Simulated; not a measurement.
**One shape, several levels: triplet GeH2O**

Aim: a comparison of 3 runs (UB2PLYP/STO-3G, UBCCD(T)/STO-3G, UCCSDT(Q)/STO-3G) of triplet GeH2O. 

Program for the calculation: unnamed code.

51 further runs of the same task are left out: 3 that didn't finish, 48 set aside as unsound or not needed.

## (1) The system as given

GeH2O has 4 atoms, charge 0, and is taken as a triplet. SMILES of the parent species: `[O]=[GeH2]`. The shape comes from GFN2-xTB, which is rough for such elements, and wasn't checked as a minimum. That shape belongs to the parent species and isn't relaxed for this state.

Bond lengths: O1–Ge2 1.574 Å, Ge2–H3 1.525 Å, Ge2–H4 1.525 Å. Angles: O1–Ge2–H3 124.2°, O1–Ge2–H4 124.2°, H3–Ge2–H4 111.5°.

## (2) The energy at UB2PLYP/STO-3G (run 1)

Contents of run.yaml:

```yaml
crystal:
  periodic: [false, false, false]
  atoms:
    - {symbol: O, position_ang: [-0.057340, -0.939430, 1.305970]}
    - {symbol: Ge, position_ang: [-0.001210, -0.020580, 0.028630]}
    - {symbol: H, position_ang: [-1.112200, 0.070350, -1.011580]}
    - {symbol: H, position_ang: [1.170750, 0.889670, -0.323020]}
basis:
  gaussian:
    orbitals: STO-3G
magnetization:
  spin_polarized: true
  initial_magnetization: 2
hamiltonian:
  xc: {name: B2PLYP}
correlation:
  frozen_orbitals: {Ge: 9, H: 0, O: 1}
accuracy: high
```

The run is started by

```
$ dft run run.yaml --threads 1 --pin off --max-ram 2610MiB --events-out events.jsonl --progress --plain --runs-dir runs
```

The log of the run:

```text
Warning: RAYON_NUM_THREADS=1 ignored (pool sized by the plan → 1); use --threads N
Functional definition: B2PLYP
  name "B2PLYP"
  parameter a = 0.53
  parameter c = 0.27
  exchange = (1 - a)*b88_x + a*exact_x
  correlation = (1 - c)*lyp_c + c*(mp2_os + mp2_ss)
361 factors; integrals over basis functions are off by at most 2.1e-8 eV
mean field evaluation 1: about -57896.4447 eV, gradient 2.4e1 eV
mean field evaluation 2: about -57896.4677 eV, gradient 2.4e1 eV
mean field evaluation 4: about -57900.9279 eV, gradient 3.7e0 eV
mean field evaluation 8: about -57901.2099 eV, gradient 1.9e-1 eV
mean field evaluation 16: about -57901.2106 eV, gradient 7.1e-5 eV
mean field evaluation 32: about -57900.7252 eV, gradient 2.0e0 eV
mean field -57901.21059224 eV, -2127.8302424147 hartree, gradient 1.5e-8 eV, S^2 2.003618; 2 other end points of the search recorded, 0 dependent functions left out
10 core orbitals not correlated: weight in the atoms' cores, before any rotation towards them, 1.000 or more for the frozen orbitals, at most 0.000 for the correlated occupied ones
reference -57901.21060715 eV, -2127.8302429627 hartree; 12, 10 occupied and 3, 5 virtual orbitals, 361 factors
second order -2.23095165 eV of doubles, -0.00000000 eV of singles
Total energy: -57901.81296410 eV, -2127.8523791722 hartree
```

It took 2.9 s on 1 thread of Arm Neoverse V1, shared host; peak memory 0.13 GiB.

## (3) The energy at UBCCD(T)/STO-3G (run 2)

Contents of molecule.yaml:

```yaml
crystal:
  periodic: [false, false, false]
  atoms:
    - {symbol: O, position_ang: [-0.057340, -0.939430, 1.305970]}
    - {symbol: Ge, position_ang: [-0.001210, -0.020580, 0.028630]}
    - {symbol: H, position_ang: [-1.112200, 0.070350, -1.011580]}
    - {symbol: H, position_ang: [1.170750, 0.889670, -0.323020]}
basis:
  gaussian:
    orbitals: STO-3G
magnetization:
  spin_polarized: true
  initial_magnetization: 2
correlation:
  method: bccd_t
  frozen_orbitals: {Ge: 9, H: 0, O: 1}
accuracy: high
scf:
  omitted_lower_state_checks: [cluster_reference, increment]
```

The run is started by

```
$ dft run molecule.yaml --threads 1 --pin off --max-ram 2610MiB --events-out events.jsonl --progress --plain --runs-dir runs
```

The log of the run (excerpt; [...] marks lines left out):

```text
Warning: RAYON_NUM_THREADS=1 ignored (pool sized by the plan → 1); use --threads N
Functional definition: HF
  name "HF"
[...]
361 factors; integrals over basis functions are off by at most 2.1e-8 eV
[...]
mean field -57868.78803965 eV, -2126.6387355838 hartree, gradient 2.2e-8 eV, S^2 2.009253; 5 other end points of the search recorded, 0 dependent functions left out
10 core orbitals not correlated: weight in the atoms' cores, before any rotation towards them, 1.000 or more for the frozen orbitals, at most 0.000 for the correlated occupied ones
reference -57868.78803965 eV, -2126.6387355838 hartree; 12, 10 occupied and 3, 5 virtual orbitals, 361 factors
second order -1.29040113 eV of doubles, -0.00000000 eV of singles
cycle   1  -1.63452131 eV  change   -3.4e-1 eV  update   6.6e-2
[...]
cycle  26  -1.91384212 eV  change    2.2e-9 eV  update   2.7e-9
perturbative correction -0.06993692 eV, -0.0025701344 hartree
Total energy: -57870.77181869 eV, -2126.7116381188 hartree
Checks for a lower state left out: cluster_reference, increment
```

Run time: 0.81 s. Hardware: 1 thread of Arm Neoverse V1, shared host.

## (4) A single-point energy at UCCSDT(Q)/STO-3G (run 3)

Contents of input.yaml:

```yaml
crystal:
  periodic: [false, false, false]
  atoms:
    - {symbol: O, position_ang: [-0.057340, -0.939430, 1.305970]}
    - {symbol: Ge, position_ang: [-0.001210, -0.020580, 0.028630]}
    - {symbol: H, position_ang: [-1.112200, 0.070350, -1.011580]}
    - {symbol: H, position_ang: [1.170750, 0.889670, -0.323020]}
basis:
  gaussian: {orbitals: STO-3G}
total_charge: 0
magnetization: {spin_polarized: true, initial_magnetization: 2}
correlation: {method: ccsdt_q, frozen_orbitals: {Ge: 9, H: 0, O: 1}}
accuracy: high
scf: {omitted_lower_state_checks: [cluster_reference, increment]}
```

The run is started by

```
$ dft run input.yaml --threads 1 --pin off --max-ram 2610MiB --events-out events.jsonl --progress --plain --runs-dir runs
```

The log of the run:

```text
Warning: RAYON_NUM_THREADS=1 ignored (pool sized by the plan → 1); use --threads N
[... 13 lines left out ...]
10 core orbitals not correlated: weight in the atoms' cores, before any rotation towards them, 1.000 or more for the frozen orbitals, at most 0.000 for the correlated occupied ones
[... 33 lines left out ...]
Total energy: -57870.79439025 eV, -2126.7124676082 hartree
Checks for a lower state left out: cluster_reference, increment
```

Wall time 2.8 s (1 thread of Arm Neoverse V1, shared host); peak memory 0.15 GiB.

## (5) Overview of the runs

```csv
run,level,energy (Eh),⟨S²⟩,wall time
1,UB2PLYP/STO-3G,-2127.852379,2.004,2.9 s
2,UBCCD(T)/STO-3G,-2126.711638,2.009,0.81 s
3,UCCSDT(Q)/STO-3G,-2126.712468,2.009,2.8 s
```

## (6) Outcome

```
                                           quantity           value
                                run 3: total energy  -2126.71247 Eh
run 3: correlation energy (10 core orbitals frozen)       -73.7 mEh
           run 3: ⟨S²⟩ of the reference determinant           2.009
                               run 3: T1 diagnostic           0.018
```

In words: In runs 1, 2, 3 the basis is minimal, so the values are rough. All runs together took 6.5 s, the longest 2.9 s.
